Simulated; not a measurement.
# BaTl2: one candidate structure, part 2 of 2

Aim: relax BaTl2 from this start, ThCu2 type (P6/mmm, No. 191), and see where it ends.

DFT PBE, scalar-relativistic, plane waves, PAW. The steps go on from the part before.

**5. Why it ended so**

The program refused the input before any cycle. Its message: «line 23 column 1: unknown variant `many`, expected one of low, medium, high»

The suspect setting: accuracy is many. 

What to do: delete accuracy (the default then holds).

**6. Results**

The summary covers parts 1 to 2. Changes of volume or cell count from the first structure of part 1.

Formation energies count from the elements, computed with the same settings in runs not shown here.

```
                          quantity                                                                       value
                              cell  a = 5.517 Å, b = 5.517 Å, c = 4.071 Å, α = 90.00°, β = 90.00°, γ = 120.00°
                       space group                                                            P6/mmm (No. 191)
                            volume                                                               35.77 Å³/atom
                   gap on the mesh                                                                none (metal)
formation energy from the elements                                                              -0.336 eV/atom
```

The space group stayed P6/mmm, and from the first guess the volume went from 34.42 to 35.77 Å³/atom. With -0.34 eV/atom it lies under the elements, which doesn't yet make it stable against other compounds of them. Spin-orbit coupling is left out for Tl.
